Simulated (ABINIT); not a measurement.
Here is an ABINIT 10.8.3 (patched build) calculation.

run.abi

```
# Pseudopotentials
pp_dirpath "./"
pseudos "Ta.GGA_PBE-dft.xml, Ge.GGA_PBE-dft.xml"

# Structure
acell 3.91540489 3.9154048918 5.00271687 Angstrom
rprim
     1.0000000000     0.0000000000     0.0000000000
    -0.5000000011     0.8660254032     0.0000000000
     0.0000000000     0.0000000000     1.0000000000
ntypat 2
znucl 73 32
natom 4
typat 1 1 2 2
xcart
     0.0000000000     0.0000000000     0.0000000000
     0.0000000000     0.0000000000     4.7268823817
    -0.0000000433     4.2718394356     2.3634411908
     3.6995214884     2.1359196858     7.0903235725

# Plane-wave basis
ecut 380.959407 eV
pawecutdg 28.0
pawxcdev 0
pawovlp 30

# k points
kptopt 4
ngkpt 6 6 4
nshiftk 1
shiftk 0.0 0.0 0.0

# Exchange and correlation
ixc -116133

# Bands and occupations
nband 66
occopt 3
tsmear 0.00183747

# Spin
nspinor 2
nspden 1
pawspnorb 1

# SCF cycle
nstep 100
tolvrs 1.0e-9

# Output
iomode 3
prtwf 0
prtden 0
prteig 0
prtebands 0
enunit 2
```

Potentials or basis: unnamed-code PAW PBE default generated set, frozen core.

Command:

```console
$ abinit run.abi > log 2>&1
```

What does it give for the band gap on the k mesh?

None (metal or under the smearing width).

Estimate the pressure.

31.2 GPa.

Stress tensor (GPa, compression positive):
```
13.37  0.00  0.00
 0.00 13.37  0.00
 0.00  0.00 66.74
```

Caveat: the pressure on the cell as given is tens of GPa; the PAW data sets were made with another functional, which shifts forces and pressure a little; the atomic spheres overlap.

Time and hardware: the PBEsol single point with spin-orbit coupling behind this (4 atoms in its input) took 2.2 min of wall time on one thread of AMD EPYC 9R45 (Zen 5). The host was shared with other jobs.
